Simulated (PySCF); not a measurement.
# AgCl4 (-2): ligand-field states

What do calculations give for the ligand-field states of AgCl4 (-2)?

Programs: PySCF 2.14.0, with routines of our own; each step states its level. All values are computed. Atoms count from 0.

## 1. The starting structure

5 atoms, charge -2, states of the metal's open shell are computed; geometry from: model geometry, bond lengths from ionic radii.

## 2. Ligand-field states: state-averaged CASSCF in water

What the job is given:

```
{"job": {"kind": "lf", "basis": {"metal": "x2c-TZVPall", "ligand": "x2c-SVPall"}, "nevpt": true, "solvent": "water"}, "charge": -2, "metal": "Ag", "open_shell": "d9"}
Ag     0.000000     0.000000     0.000000
Cl     1.460696     1.460696     1.460697
Cl    -1.460696    -1.460696     1.460697
Cl    -1.460696     1.460696    -1.460697
Cl     1.460696    -1.460696    -1.460697
```

Level: state-averaged CASSCF of the metal d shell, SC-NEVPT2 on the averaged canonical orbitals, state-interaction spin-orbit coupling.

On the command line:

```console
OMP_NUM_THREADS=1 python lf_run.py task.json out
```

This one command runs all jobs of the session in turn.

What it wrote:

```text
basis functions 135, electrons 117, active (9e, 5o)
stage 1: DIIS on the effective Fock matrix, level shift 0.30
cycle   1  E = -7153.9415971038  dE = -7.154e+03  max|g| = 2.169e+00
cycle   2  E = -7155.6387998616  dE = -1.697e+00  max|g| = 1.436e+00
cycle   3  E = -7156.1228026169  dE = -4.840e-01  max|g| = 7.776e-01
cycle   4  E = -7156.2707180830  dE = -1.479e-01  max|g| = 5.913e-02
cycle   5  E = -7156.2755908689  dE = -4.873e-03  max|g| = 2.632e-02
cycle   6  E = -7156.2771864917  dE = -1.596e-03  max|g| = 1.454e-02
cycle   7  E = -7156.2769653201  dE =  2.212e-04  max|g| = 8.417e-03
cycle   8  E = -7156.2766459315  dE =  3.194e-04  max|g| = 1.011e-02
cycle   9  E = -7156.2750349216  dE =  1.611e-03  max|g| = 1.506e-02
cycle  10  E = -7156.2699518212  dE =  5.083e-03  max|g| = 2.941e-02
cycle  11  E = -7156.2541836996  dE =  1.577e-02  max|g| = 7.154e-02
cycle  12  E = -7156.2163099965  dE =  3.787e-02  max|g| = 1.430e-01
cycle  13  E = -7156.1912354647  dE =  2.507e-02  max|g| = 1.850e-01
cycle  14  E = -7156.1693998188  dE =  2.184e-02  max|g| = 2.251e-01
cycle  15  E = -7156.1388444583  dE =  3.056e-02  max|g| = 2.694e-01
stage 2: quasi-Newton rotations from the point of smallest gradient
cycle  17  E = -7156.2775034066  dE = -5.381e-04  max|g| = 5.606e-03
cycle  18  E = -7156.2780224246  dE = -5.190e-04  max|g| = 1.027e-02
cycle  19  E = -7156.2780779654  dE = -5.554e-05  max|g| = 2.305e-03
cycle  20  E = -7156.2780854674  dE = -7.502e-06  max|g| = 8.329e-04
cycle  21  E = -7156.2780879403  dE = -2.473e-06  max|g| = 2.480e-04
cycle  22  E = -7156.2780881367  dE = -1.965e-07  max|g| = 1.459e-04
cycle  23  E = -7156.2780882355  dE = -9.881e-08  max|g| = 4.058e-05
cycle  24  E = -7156.2780882402  dE = -4.641e-09  max|g| = 1.414e-05
cycle  25  E = -7156.2780882408  dE = -6.139e-10  max|g| = 2.214e-06
converged average energy = -7156.2780882408

 mult deg   label        CASSCF/cm-1   NEVPT2/cm-1
   2   3   2T2                 0.0           0.0
   2   2   2E               4451.4        7357.9

spin-orbit levels / cm-1
      0.00  x2  2T2 1.00
   1712.56  x4  2T2 0.93 2E 0.07
   9421.49  x4  2E 0.93 2T2 0.07
```

Wall time 9.8 s (1 thread of Intel Xeon 6975P-C, shared host); peak memory 0.36 GiB.

From this job:

```tsv
quantity	value
spin-orbit constant ζ	1602 cm⁻¹
```

Powder susceptibility:

```tsv
T (K)	χT (cm³ K/mol)	μ(eff)
2	0.259	1.44
5	0.261	1.45
10	0.265	1.46
20	0.272	1.48
30	0.279	1.49
50	0.294	1.53
75	0.312	1.58
100	0.330	1.62
150	0.366	1.71
200	0.402	1.79
250	0.438	1.87
300	0.474	1.95
```

Orbitals, density, ELF and potential are computed afterwards from the orbital file.

The spin density lies nearest to Ag0 88 %.

## 3. Ligand-field states: state-averaged CASSCF (soc bare) in water

What the job is given:

```
{"job": {"kind": "lf", "basis": {"metal": "x2c-TZVPall", "ligand": "x2c-SVPall"}, "nevpt": true, "solvent": "water", "soc": "bare"}, "charge": -2, "metal": "Ag", "open_shell": "d9"}
Ag     0.000000     0.000000     0.000000
Cl     1.460696     1.460696     1.460697
Cl    -1.460696    -1.460696     1.460697
Cl    -1.460696     1.460696    -1.460697
Cl     1.460696    -1.460696    -1.460697
```

Level: state-averaged CASSCF of the metal d shell, SC-NEVPT2 on the averaged canonical orbitals, state-interaction spin-orbit coupling.

What it wrote:

```text
basis functions 135, electrons 117, active (9e, 5o)
stage 1: DIIS on the effective Fock matrix, level shift 0.30
cycle   1  E = -7153.9415971038  dE = -7.154e+03  max|g| = 2.169e+00
cycle   2  E = -7155.6387998616  dE = -1.697e+00  max|g| = 1.436e+00
cycle   3  E = -7156.1228026169  dE = -4.840e-01  max|g| = 7.776e-01
cycle   4  E = -7156.2707180830  dE = -1.479e-01  max|g| = 5.913e-02
cycle   5  E = -7156.2755908689  dE = -4.873e-03  max|g| = 2.632e-02
cycle   6  E = -7156.2771864917  dE = -1.596e-03  max|g| = 1.454e-02
cycle   7  E = -7156.2769653201  dE =  2.212e-04  max|g| = 8.417e-03
cycle   8  E = -7156.2766459315  dE =  3.194e-04  max|g| = 1.011e-02
cycle   9  E = -7156.2750349216  dE =  1.611e-03  max|g| = 1.506e-02
cycle  10  E = -7156.2699518212  dE =  5.083e-03  max|g| = 2.941e-02
cycle  11  E = -7156.2541836996  dE =  1.577e-02  max|g| = 7.154e-02
cycle  12  E = -7156.2163099965  dE =  3.787e-02  max|g| = 1.430e-01
cycle  13  E = -7156.1912354647  dE =  2.507e-02  max|g| = 1.850e-01
cycle  14  E = -7156.1693998188  dE =  2.184e-02  max|g| = 2.251e-01
cycle  15  E = -7156.1388444583  dE =  3.056e-02  max|g| = 2.694e-01
stage 2: quasi-Newton rotations from the point of smallest gradient
cycle  17  E = -7156.2775034066  dE = -5.381e-04  max|g| = 5.606e-03
cycle  18  E = -7156.2780224246  dE = -5.190e-04  max|g| = 1.027e-02
cycle  19  E = -7156.2780779654  dE = -5.554e-05  max|g| = 2.305e-03
cycle  20  E = -7156.2780854674  dE = -7.502e-06  max|g| = 8.329e-04
cycle  21  E = -7156.2780879403  dE = -2.473e-06  max|g| = 2.480e-04
cycle  22  E = -7156.2780881367  dE = -1.965e-07  max|g| = 1.459e-04
cycle  23  E = -7156.2780882355  dE = -9.881e-08  max|g| = 4.058e-05
cycle  24  E = -7156.2780882402  dE = -4.641e-09  max|g| = 1.414e-05
cycle  25  E = -7156.2780882408  dE = -6.139e-10  max|g| = 2.214e-06
converged average energy = -7156.2780882408

 mult deg   label        CASSCF/cm-1   NEVPT2/cm-1
   2   3   2T2                 0.0           0.0
   2   2   2E               4451.4        7357.9

spin-orbit levels / cm-1
      0.00  x2  2T2 1.00
   2115.90  x4  2T2 0.88 2E 0.12
  10466.12  x4  2E 0.88 2T2 0.12
```

It took 7.3 s on 1 thread of Intel Xeon 6975P-C, shared host; peak memory 0.36 GiB.

From this job:

```tsv
quantity	value
spin-orbit constant ζ	2203 cm⁻¹
```

Powder susceptibility:

```tsv
T (K)	χT (cm³ K/mol)	μ(eff)
2	0.259	1.44
20	0.270	1.47
100	0.319	1.60
300	0.442	1.88
```

## 4. Ligand-field states: state-averaged CASSCF (solvent acetonitrile) in acetonitrile

What the job is given:

```
{"job": {"kind": "lf", "basis": {"metal": "x2c-TZVPall", "ligand": "x2c-SVPall"}, "nevpt": true, "solvent": "acetonitrile"}, "charge": -2, "metal": "Ag", "open_shell": "d9"}
Ag     0.000000     0.000000     0.000000
Cl     1.460696     1.460696     1.460697
Cl    -1.460696    -1.460696     1.460697
Cl    -1.460696     1.460696    -1.460697
Cl     1.460696    -1.460696    -1.460697
```

Level: state-averaged CASSCF of the metal d shell, SC-NEVPT2 on the averaged canonical orbitals, state-interaction spin-orbit coupling.

What it wrote:

```text
basis functions 135, electrons 117, active (9e, 5o)
stage 1: DIIS on the effective Fock matrix, level shift 0.30
cycle   1  E = -7153.9288835452  dE = -7.154e+03  max|g| = 2.170e+00
cycle   2  E = -7155.6328556281  dE = -1.704e+00  max|g| = 1.437e+00
cycle   3  E = -7156.1179300035  dE = -4.851e-01  max|g| = 7.786e-01
cycle   4  E = -7156.2661761614  dE = -1.482e-01  max|g| = 5.943e-02
cycle   5  E = -7156.2710608496  dE = -4.885e-03  max|g| = 2.641e-02
cycle   6  E = -7156.2726518346  dE = -1.591e-03  max|g| = 1.447e-02
cycle   7  E = -7156.2724763913  dE =  1.754e-04  max|g| = 8.192e-03
cycle   8  E = -7156.2722921095  dE =  1.843e-04  max|g| = 9.410e-03
cycle   9  E = -7156.2709797663  dE =  1.312e-03  max|g| = 1.386e-02
cycle  10  E = -7156.2672097115  dE =  3.770e-03  max|g| = 2.546e-02
cycle  11  E = -7156.2541707849  dE =  1.304e-02  max|g| = 6.451e-02
cycle  12  E = -7156.2183493826  dE =  3.582e-02  max|g| = 1.378e-01
cycle  13  E = -7156.1872377343  dE =  3.111e-02  max|g| = 1.928e-01
cycle  14  E = -7156.1629271049  dE =  2.431e-02  max|g| = 2.402e-01
cycle  15  E = -7156.1338525647  dE =  2.907e-02  max|g| = 2.813e-01
stage 2: quasi-Newton rotations from the point of smallest gradient
cycle  17  E = -7156.2729910226  dE = -5.146e-04  max|g| = 5.477e-03
cycle  18  E = -7156.2734821115  dE = -4.911e-04  max|g| = 1.030e-02
cycle  19  E = -7156.2735376210  dE = -5.551e-05  max|g| = 2.452e-03
cycle  20  E = -7156.2735447804  dE = -7.159e-06  max|g| = 7.652e-04
cycle  21  E = -7156.2735471921  dE = -2.412e-06  max|g| = 2.358e-04
cycle  22  E = -7156.2735473723  dE = -1.802e-07  max|g| = 1.384e-04
cycle  23  E = -7156.2735474657  dE = -9.341e-08  max|g| = 3.900e-05
cycle  24  E = -7156.2735474698  dE = -4.065e-09  max|g| = 1.346e-05
cycle  25  E = -7156.2735474703  dE = -5.557e-10  max|g| = 1.937e-06
converged average energy = -7156.2735474703

 mult deg   label        CASSCF/cm-1   NEVPT2/cm-1
   2   3   2T2                 0.0           0.0
   2   2   2E               4448.1        7351.8

spin-orbit levels / cm-1
      0.00  x2  2T2 1.00
   1712.34  x4  2T2 0.93 2E 0.07
   9416.05  x4  2E 0.93 2T2 0.07
```

Run time: 8.5 s. Hardware: 1 thread of Intel Xeon 6975P-C, shared host; peak memory 0.36 GiB.

From this job:

```tsv
quantity	value
spin-orbit constant ζ	1602 cm⁻¹
```

Powder susceptibility:

```tsv
T (K)	χT (cm³ K/mol)	μ(eff)
2	0.259	1.44
20	0.272	1.48
100	0.330	1.62
300	0.474	1.95
```

## 5. The runs side by side

From the NEVPT2 states (cm⁻¹; the spread is that of the fitted one-electron ligand-field levels):

```tsv
step	setting	ground state	next state	orbital spread	ζ	μ(eff), 300 K
2	as given	2T2	2E at 7358	7358	1602	1.95
3	soc bare	2T2	2E at 7358	7358	2203	1.88
4	solvent acetonitrile	2T2	2E at 7352	7352	1602	1.95
```

## 6. Outcome

| quantity | value |
| --- | --- |
| spin-orbit constant ζ (step 2, state-averaged CASSCF in water) | 1602 cm⁻¹ |
| ground multiplicity, μ(eff) at 300 K (step 2, 4 donors at 2.53 Å) | 2, 1.95 μB |
| ground multiplicity, μ(eff) at 300 K (step 3, 4 donors at 2.53 Å) | 2, 1.88 μB |
| ground multiplicity, μ(eff) at 300 K (step 4, 4 donors at 2.53 Å) | 2, 1.95 μB |

In words: In step 2, χT goes from 0.26 at 2 K to 0.47 cm³ K/mol at 300 K, as higher levels fill or mix in. The bare spin-orbit operator lacks the screening by other electrons, so its ζ comes out too large.
